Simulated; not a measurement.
# MoPt3: magnetic order and moments

The task here is to estimate one member of a computed series from the others.

Computed with an electronic-structure code (DFT PBE, scalar-relativistic, plane waves, PAW, unless a step's input says otherwise).

**The system as given**

It takes space group Pm-3m (No. 221, cubic). Conventional cell: a = 3.980 Å, b = 3.980 Å, c = 3.980 Å, α = 90.00°, β = 90.00°, γ = 90.00°. Around Mo (site symmetry m-3m) lie 12 Pt at 2.81 Å. Around Pt (site symmetry 4/mmm) lie 4 Mo at 2.81 Å and 8 Pt at 2.81 Å.

As a file:

```cif
data_structure
_symmetry_space_group_name_H-M 'Pm-3m'
_symmetry_Int_Tables_number 221
_cell_length_a 3.9795
_cell_length_b 3.9795
_cell_length_c 3.9795
_cell_angle_alpha 90.000
_cell_angle_beta 90.000
_cell_angle_gamma 90.000
_cell_volume 63.02
loop_
_atom_site_label
_atom_site_type_symbol
_atom_site_symmetry_multiplicity
_atom_site_Wyckoff_symbol
_atom_site_fract_x
_atom_site_fract_y
_atom_site_fract_z
_atom_site_occupancy
Mo1 Mo 1 a 0.00000 0.00000 0.00000 1
Pt1 Pt 3 c 0.50000 0.50000 0.00000 1
```

The structure comes from the Materials Project (structure only); it is used as listed.

Set-up of the first run:

The input, input.yaml:

```yaml
crystal:
  lattice:
    - [3.979521, 0.0, 0.0]
    - [0.0, 3.979521, 0.0]
    - [0.0, 0.0, 3.979521]
  atoms:
    - { symbol: Mo, position: [0.0, 0.0, 0.0], spin: 1.0 }
    - { symbol: Pt, position: [0.5, 0.5, 0.0] }
    - { symbol: Pt, position: [0.5, 0.0, 0.5] }
    - { symbol: Pt, position: [0.0, 0.5, 0.5] }
basis:
  ecutwfc: 420
kpoints:
  mp_grid: { grid: [4, 4, 4] }
hamiltonian:
  xc: pbe
scf:
  occupations: { method: gaussian, width: 0.1 }
output:
  forces: true
  stress: true
  eigenvalues: true
  populations: true
magnetization:
  spin_polarized: true
```

Started as:

```
> dft run input.yaml --threads 1 --pin off --max-ram 2560MiB --backend cpu --events-out ev --progress --plain --runs-dir out
```

Among the steps run: Quick check of gap, pressure and forces; Base run on a denser mesh; Magnetic start: no spin polarisation; Start: ferromagnetic; Magnetic start: large parallel starting moments; Start: antiferromagnetic, doubled cell, propagation vector (0, 0, 1/2); Magnetic start: antiferromagnetic, doubled cell, propagation vector (0, 1/2, 1/2); Magnetic start: antiferromagnetic, doubled cell, propagation vector (1/2, 1/2, 1/2); Start: small parallel starting moments.

One table of the session follows, with a row left open; its other results are not shown here.

It belongs to the step «Which state is lowest». 

| start | energy above the lowest (meV/atom) | pressure (GPa) |
| --- | --- | --- |
| ferromagnetic | 0.00 | -1.4 |
| large parallel starting moments | 0.00 | -1.4 |
| small parallel starting moments | 0.00 | -1.4 |
| antiferromagnetic, doubled cell, propagation vector (1/2, 1/2, 1/2) | 11.0 | -1.6 |
| antiferromagnetic, doubled cell, propagation vector (0, 0, 1/2) | ? | ? |
| no spin | 21.8 | -3.2 |
| antiferromagnetic, doubled cell, propagation vector (0, 1/2, 1/2) | 21.8 | -3.2 |

**Question.** Estimate the row for antiferromagnetic, doubled cell, propagation vector (0, 0, 1/2).

The run gave: energy above the lowest (meV/atom): 20.4; pressure (GPa): -2.8. In the column «energy above the lowest (meV/atom)» it lies between antiferromagnetic, doubled cell, propagation vector (1/2, 1/2, 1/2) (11.0) and no spin (21.8).

Limits of these values: Only these starts were tried, so a lower state is not ruled out. Warnings in the runs' records: seeded moment not kept.

Cost: 9 of the runs behind this (PBE single point; inputs of 4 to 8 atoms) took 6.2 s to 2.7 min of wall time each (median 29 s), on one thread of Arm Neoverse V1. The hosts were shared with other jobs. The program was a development build.
